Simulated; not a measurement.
# Ba3Si2Ge2 (element-swapped structure): how the settings move a single-point run

How sensitive is a single-point run of Ba3Si2Ge2 (element-swapped structure) to its settings? A reference run comes first, then three runs with altered input.

Method: reference: DFT r2SCAN, plane waves, PAW, scalar-relativistic, no spin polarisation.

1 further run of the same task is left out (for a known fault of the program).

**1. The structure to begin with**

The structure is triclinic, space group P1 (No. 1). The conventional cell has a = 4.326 Å, b = 5.139 Å, c = 10.704 Å, α = 103.41°, β = 99.44°, γ = 93.71°. Ba (site symmetry 1) has 7 Ge at 3.29 to 3.74 Å and 3 Si at 3.48 to 3.71 Å as nearest neighbours. Si (site symmetry 1) is surrounded by 2 Ge at 2.50 to 2.82 Å and 6 Ba at 3.24 to 3.71 Å. Si (site symmetry 1) has 2 Ge at 2.63 to 2.89 Å and 4 Ba at 3.37 to 3.48 Å as nearest neighbours. Ge (site symmetry 1) has 1 Ge at 2.14 Å and 2 Si at 2.50 to 2.82 Å as nearest neighbours. Ge (site symmetry 1) has 1 Ge at 2.14 Å and 2 Si at 2.63 to 2.89 Å as nearest neighbours. Around Ba (site symmetry 1) lie 5 Si at 3.37 to 3.93 Å and 2 Ge at 3.82 to 3.86 Å. Around Ba (site symmetry 1) lie 4 Si at 3.24 to 3.68 Å and 2 Ge at 3.25 to 3.82 Å.

Coordinates:

```
CELL_PARAMETERS angstrom
-0.16789 -0.01254 5.13606
4.32389 0.05121 -0.13892
2.36510 10.26715 -2.66165
ATOMIC_POSITIONS crystal
Ba 0.98115 0.44349 0.01277
Si 0.36163 0.60054 0.75632
Si 0.69826 0.34023 0.27861
Ge 0.48093 0.97607 0.90564
Ge 0.56498 0.89012 0.11372
Ba 0.21703 0.82861 0.38984
Ba 0.78714 0.14302 0.67053
```

**2. The reference run**

File input.yaml:

```yaml
crystal:
  lattice:
    - [-0.16789466, -0.01254363, 5.1360622]
    - [4.32389317, 0.05121425, -0.13891547]
    - [2.36509681, 10.26714923, -2.66164508]
  atoms:
    - { symbol: Ba, position: [0.981153, 0.44349, 0.012771] }
    - { symbol: Si, position: [0.361626, 0.600544, 0.756317] }
    - { symbol: Si, position: [0.698261, 0.340234, 0.278613] }
    - { symbol: Ge, position: [0.480932, 0.976072, 0.905637] }
    - { symbol: Ge, position: [0.564977, 0.89012, 0.113723] }
    - { symbol: Ba, position: [0.217029, 0.828611, 0.389845] }
    - { symbol: Ba, position: [0.787141, 0.143022, 0.670534] }
kpoints:
  mp_grid: { grid: [4, 4, 2], shift: [0.5, 0.5, 0.0] }
magnetization:
  spin_polarized: false
scf:
  occupations: { method: fermi_dirac, width: 0.019 }
hamiltonian:
  pseudopotentials: { kind: paw }
  xc: r2scan
basis:
  ecutwfc: 500
output:
  forces: true
  stress: true
  eigenvalues: true
```

Launch:

```sh
dft run input.yaml --threads 1 --pin off --max-ram 2560MiB --backend cpu --events-out ev --progress --plain --runs-dir out
```

Standard output, shortened:

```text
Warning: RAYON_NUM_THREADS=1 ignored (pool sized by the plan → 1); use --threads N
[...]
Pseudopotentials: kind: paw
Pseudopotential: Ba, paw, valence charge 10, recommended cutoff 500 eV (meta_gga), Ba.paw
Pseudopotential: Si, paw, valence charge 4, recommended cutoff 500 eV (meta_gga), Si.paw
Pseudopotential: Ge, paw, valence charge 14, recommended cutoff 500 eV (meta_gga), Ge.paw
Functional definition: r2SCAN
[...]
Crystal: 7 atoms, lattice volume = 227.032 Å³
Basis set: ecut = 500 eV, 5761 PW (Γ), exchange–correlation on 160×128×320 points (64 copies of the dense FFT grid, shifted against one another)
Bands: 40, of which v1, the nominal top of the filled ones, is band 33 counted from 1 (32 counted from 0)
Symmetry: 1 space group operations
Space group: P1 (ITA 1), of the structure as read, at distance tolerance 6.1e-5 Å
k-points: 16 of 32 (time reversal used)
[...]
SCF iter   1: F=—  HF=-27779.165545 eV  |F-HF|=—  |Δ(HF+E_count)|=         —  Δρ=5.53e-3  dr2=1.19e-1  dr2_τ=1.62e-2  ethr=1.77e-3  ⟨swp⟩=10.8  Hψ=3320  notcnv=0
[...]
SCF iter  10: F=-27779.330268 eV  HF=-27779.330268 eV  |F-HF|=4.20e-9  |Δ(HF+E_count)|=   3.20e-8  Δρ=1.11e-6  dr2=1.28e-8  dr2_τ=3.90e-11  ethr=1.52e-10  ⟨swp⟩=11.7  Hψ=2778  notcnv=0
[...]
SCF converged after 10 iterations
Free energy (F): -27779.330268 eV
[...]
E sigma→0 (E₀):  -27779.326729 eV
Entropy (-TS):   -0.007078 eV (-1.011 meV/atom)
Fermi energy:    8.186557 eV
[...]
--- Forces (eV/Å), atoms counted from 1 ---
  atom   1  Ba     0.31118484     0.09864735     0.76949551
  atom   2  Si    -0.48242043     0.23266429    -0.32002168
  atom   3  Si     0.04951839    -0.55639262    -0.35364268
  atom   4  Ge     0.26203946    -4.39571595    -0.09359315
  atom   5  Ge     0.00460476     5.37459772    -0.61141062
  atom   6  Ba    -0.30400286    -0.46236384    -0.11473655
  atom   7  Ba     0.15908850    -0.29138900     0.72389535
[...]
--- Stress (GPa, compression-positive) ---
       -2.199949      -0.177944       1.987072
       -0.177944       2.729648      -0.879237
        1.987072      -0.879237      -1.268337
  P = ⅓ Tr σ = -0.2462 GPa (-2.462 kbar)
--- Band table (eV; the first three rows and the last of 16) ---
[...]
```

Wall time 22 s (1 thread of Intel Xeon 6975P-C (Granite Rapids), shared host); peak memory 0.91 GiB.

**3. Variant: xc pbesol**

Changes to input.yaml since step 2:

```diff
@@ -21,3 +21,3 @@
   pseudopotentials: { kind: paw }
-  xc: r2scan
+  xc: pbesol
 basis:
```

Launch:

```sh
dft run input.yaml --threads 1 --pin off --max-ram 2560MiB --backend cpu --events-out ev --progress --plain --runs-dir out
```

Standard output, shortened:

```text
Warning: RAYON_NUM_THREADS=1 ignored (pool sized by the plan → 1); use --threads N
[...]
[... 1 set-up line as earlier in the session ...]
Pseudopotential: Ba, paw, valence charge 10, recommended cutoff 420 eV (normal), Ba.paw
Pseudopotential: Si, paw, valence charge 4, recommended cutoff 420 eV (normal), Si.paw
Pseudopotential: Ge, paw, valence charge 14, recommended cutoff 420 eV (normal), Ge.paw
Functional definition: PBEsol
[...]
Crystal: 7 atoms, lattice volume = 227.032 Å³
Basis set: ecut = 500 eV, 5761 PW (Γ), exchange–correlation on 80×64×160 points (8 copies of the dense FFT grid, shifted against one another)
Bands: 40, of which v1, the nominal top of the filled ones, is band 33 counted from 1 (32 counted from 0)
[... 2 set-up lines as earlier in the session ...]
k-points: 16 of 32 (time reversal used)
[...]
SCF iter   9: F=-27339.568653 eV  HF=-27339.568653 eV  |F-HF|=9.06e-9  |Δ(HF+E_count)|=   5.46e-8  Δρ=1.93e-6  dr2=1.58e-8  ethr=1.07e-10  ⟨swp⟩=4.0  Hψ=2250  notcnv=0
[...]
SCF converged after 9 iterations
Free energy (F): -27339.568653 eV
[...]
E sigma→0 (E₀):  -27339.564237 eV
Entropy (-TS):   -0.008831 eV (-1.262 meV/atom)
Fermi energy:    7.932438 eV
[...]
--- Forces (eV/Å), atoms counted from 1 ---
  atom   1  Ba     0.29646460     0.07573084     0.66803966
  atom   2  Si    -0.48631459     0.20759688    -0.25237156
  atom   3  Si     0.02095877    -0.54289146    -0.29833008
  atom   4  Ge     0.25421851    -4.31591020    -0.11794139
  atom   5  Ge     0.03799321     5.21131637    -0.52133702
  atom   6  Ba    -0.26424400    -0.42811636    -0.13574084
  atom   7  Ba     0.14092605    -0.20770744     0.65766707
[...]
--- Stress (GPa, compression-positive) ---
       -3.645233      -0.059208       1.735444
       -0.059208       1.826014      -0.808734
        1.735444      -0.808734      -2.923599
  P = ⅓ Tr σ = -1.5809 GPa (-15.809 kbar)
--- Band table (eV; the first three rows and the last of 16) ---
[...]
```

Run time: 11 s. Hardware: 1 thread of Intel Xeon 6975P-C (Granite Rapids), shared host; peak memory 0.56 GiB.

After a change of functional the difference of the totals has no physical meaning; the pressure goes from -0.2 to -1.6 GPa and the largest force goes from 5.41 to 5.24 eV/Å. At this fixed cell a lower pressure means that this functional prefers a smaller volume than the reference. Cost: 9 SCF cycles against 10, 11 s against 22 s.

**4. Changed: mp_grid.shift [0.5, 0.5, 0.5], pseudopotentials.kind nc, pseudopotentials.accuracy standard, xc_grid 1**

Changes to input.yaml since step 2:

```diff
@@ -14,3 +14,3 @@
 kpoints:
-  mp_grid: { grid: [4, 4, 2], shift: [0.5, 0.5, 0.0] }
+  mp_grid: { grid: [4, 4, 2], shift: [0.5, 0.5, 0.5] }
 magnetization:
@@ -20,3 +20,3 @@
 hamiltonian:
-  pseudopotentials: { kind: paw }
+  pseudopotentials: { kind: nc, accuracy: standard }
   xc: r2scan
@@ -24,2 +24,3 @@
   ecutwfc: 500
+  xc_grid: 1
 output:
```

Launch:

```sh
dft run input.yaml --threads 1 --pin off --max-ram 2560MiB --backend cpu --events-out ev --progress --plain --runs-dir out
```

Standard output, shortened:

```text
Warning: basis.ecutwfc = 500 eV is below the records' recommended 1061.244064 eV, and the density's cutoff is lower with it unless basis.ecutrho_ratio is high enough to keep the records' density cutoff: compare with a run at a higher cutoff
Warning: hamiltonian.xc reads the kinetic-energy density τ on the library's norm-conserving files, and those of Ba, Si, Ge were made for PBE. This build holds files of Ba, Si, Ge that were made for r²SCAN, which a deck under this functional can read where it names no table [...]
Warning: RAYON_NUM_THREADS=1 ignored (pool sized by the plan → 1); use --threads N
[...]
Pseudopotentials: kind: nc
Pseudopotential: Ba, nc, valence charge 10, recommended cutoff 770 eV (normal), Ba.nc.paw (PseudoDojo's, or run here from an input of PseudoDojo's; its table is named by hamiltonian.pseudopotentials.accuracy)
Pseudopotential: Si, nc, valence charge 4, recommended cutoff 489.804952 eV (normal), Si.nc.paw (PseudoDojo's, or run here from an input of PseudoDojo's; its table is named by hamiltonian.pseudopotentials.accuracy)
[...]
k-points: 16 of 32 (time reversal used)
[...]
SCF iter   1: F=—  HF=-7380.296059 eV  |F-HF|=—  |Δ(HF+E_count)|=         —  Δρ=2.31e-1  dr2=1.02e2  dr2_τ=6.23e2  ethr=3.10e-3  ⟨swp⟩=14.1  Hψ=4648  notcnv=0
[...]
SCF iter  11: F=-7356.170956 eV  HF=-7356.170956 eV  |F-HF|=2.92e-9  |Δ(HF+E_count)|=   5.47e-8  Δρ=2.68e-6  dr2=2.79e-8  dr2_τ=1.29e-8  ethr=1.52e-10  ⟨swp⟩=16.4  Hψ=3758  notcnv=0
[...]
SCF converged after 11 iterations
Free energy (F): -7356.170956 eV
[...]
E sigma→0 (E₀):  -7356.166200 eV
Entropy (-TS):   -0.009513 eV (-1.359 meV/atom)
Fermi energy:    8.355883 eV
[...]
--- Forces (eV/Å), atoms counted from 1 ---
  atom   1  Ba     0.33266628     0.19776745     0.71075131
  atom   2  Si    -0.44632766     0.18988855    -0.34909918
  atom   3  Si     0.04576215    -0.50865492    -0.32649331
  atom   4  Ge     0.24982951    -4.42188423    -0.03690850
  atom   5  Ge     0.01650044     5.24432323    -0.64627027
  atom   6  Ba    -0.30858420    -0.49305963    -0.01791583
  atom   7  Ba     0.14360645    -0.16310237     0.64368797
[...]
--- Stress (GPa, compression-positive) ---
       -3.355318      -0.087001       1.926323
       -0.087001       2.022215      -0.587958
        1.926323      -0.587958      -2.253509
  P = ⅓ Tr σ = -1.1955 GPa (-11.955 kbar)
--- Band table (eV; the first three rows and the last of 16) ---
[...]
```

It took 18 s on 1 thread of Intel Xeon 6975P-C (Granite Rapids), shared host; peak memory 0.48 GiB.

A change of potentials puts the total energy on another scale; the pressure goes from -0.2 to -1.2 GPa and the largest force goes from 5.41 to 5.28 eV/Å. The k-point mesh and numerical grids changed too. The cutoff is far under what these potentials recommend, so these values carry a basis error that can be large.

**5. Changing settings: dr2_threshold 1.0e-08, accuracy high**

Changes to input.yaml since step 2:

```diff
@@ -19,2 +19,3 @@
   occupations: { method: fermi_dirac, width: 0.019 }
+  convergence: { dr2_threshold: 1.0e-08 }
 hamiltonian:
@@ -28 +29,2 @@
   eigenvalues: true
+accuracy: high
```

Launch:

```sh
dft run input.yaml --threads 1 --pin off --max-ram 2560MiB --backend cpu --events-out ev --progress --plain --runs-dir out
```

Standard output, shortened:

```text
Warning: output.stress: scf.convergence.dr2_threshold = 1e-8 eV is looser than the 7e-10 eV advised for a printed stress (1e-10 eV for each atom of the cell: 7). What an SCF threshold leaves in a stress goes as its square root, and in the free energy as the threshold itself, and one [...]
Warning: RAYON_NUM_THREADS=1 ignored (pool sized by the plan → 1); use --threads N
[...]
[... 5 set-up lines as earlier in the session ...]
[...]
Crystal: 7 atoms, lattice volume = 227.032 Å³
Basis set: ecut = 500 eV, 5761 PW (Γ), exchange–correlation on 225×180×450 points (125 copies of the dense FFT grid, shifted against one another)
Bands: 40, of which v1, the nominal top of the filled ones, is band 33 counted from 1 (32 counted from 0)
[... 1 set-up line as earlier in the session ...]
[...]
SCF iter  11: F=-27779.330268 eV  HF=-27779.330268 eV  |F-HF|=2.26e-10  |Δ(HF+E_count)|=   2.04e-9  Δρ=4.04e-7  dr2=1.20e-9  dr2_τ=1.08e-11  ethr=1.52e-11  ⟨swp⟩=11.9  Hψ=2747  notcnv=0
[...]
SCF converged after 11 iterations
Free energy (F): -27779.330268 eV
[...]
E sigma→0 (E₀):  -27779.326729 eV
Entropy (-TS):   -0.007078 eV (-1.011 meV/atom)
Fermi energy:    8.186558 eV
[...]
--- Forces (eV/Å), atoms counted from 1 ---
  atom   1  Ba     0.31117766     0.09866366     0.76950247
  atom   2  Si    -0.48243200     0.23266135    -0.32001674
  atom   3  Si     0.04951369    -0.55638406    -0.35364064
  atom   4  Ge     0.26205070    -4.39571605    -0.09359832
  atom   5  Ge     0.00460534     5.37458355    -0.61141096
  atom   6  Ba    -0.30400498    -0.46235029    -0.11474442
  atom   7  Ba     0.15909064    -0.29144447     0.72390906
[...]
--- Stress (GPa, compression-positive) ---
       -2.199989      -0.177921       1.987080
       -0.177921       2.729635      -0.879225
        1.987080      -0.879225      -1.268314
  P = ⅓ Tr σ = -0.2462 GPa (-2.462 kbar)
--- Band table (eV; the first three rows and the last of 16) ---
[...]
```

It took 35 s on 1 thread of Intel Xeon 6975P-C (Granite Rapids), shared host; peak memory 1.6 GiB.

Changing the convergence setting and accuracy level leaves the energy as it was (0.0 meV/atom). Cost: 11 SCF cycles against 10, 35 s against 22 s.

**6. Side by side**

| run | ending | energy change | pressure (GPa) | gap (eV) | force (eV/Å) | cycles | time |
| --- | --- | --- | --- | --- | --- | --- | --- |
| reference | converged | 0 | -0.2 | 0.00 | 5.41 | 10 | 22 s |
| 1: xc pbesol | converged | not comparable | -1.6 | 0.00 | 5.24 | 9 | 11 s |
| 2: mp_grid.shift [0.5, 0.5, 0.5], pseudopotentials.kind nc, pseudopotentials.accuracy standard, xc_grid 1 | converged | not comparable | -1.2 | 0.00 | 5.28 | 11 | 18 s |
| 3: dr2_threshold 1.0e-08, accuracy high | converged | 0.0 meV/atom | -0.2 | 0.00 | 5.41 | 11 | 35 s |

Residual by cycle in the longest SCF loop of each run; runs are numbered as in the table. The quantity is the density residual dr2, in eV.

```csv
cycle,reference,run 1,run 2,run 3
1,0.119,0.164,102,0.119
2,0.0385,0.0579,30.4,0.0385
3,0.0085,0.00237,8.4,0.0085
4,0.00101,6.4e-4,0.158,0.00101
5,2.0e-4,1.4e-4,0.0523,2.0e-4
6,1.8e-5,7.5e-6,0.00347,1.8e-5
7,3.1e-6,4.9e-7,3.9e-4,3.2e-6
8,8.4e-7,7.1e-8,4.2e-5,8.6e-7
9,1.0e-7,1.6e-8,4.1e-6,1.0e-7
10,1.3e-8,-,2.5e-7,1.3e-8
11,-,-,2.8e-8,1.2e-9
```

**Reading.** «dr2_threshold 1.0e-08, accuracy high» leaves the energy as it was. Run 2 ran under the cutoff that the potentials recommend, as the log warns, so basis error is mixed into its values, and swamps them where the cutoff is far short. Of the variants the dearest is «dr2_threshold 1.0e-08, accuracy high» (35 s), the cheapest «xc pbesol» (11 s), on a shared host.

The reference has limits of its own: its mesh is coarse for a cell with so small a gap or none; the cell is far from equilibrium (forces up to 5.4 eV/Å), so its values aren't those of the relaxed material; the structure is made up and not relaxed.
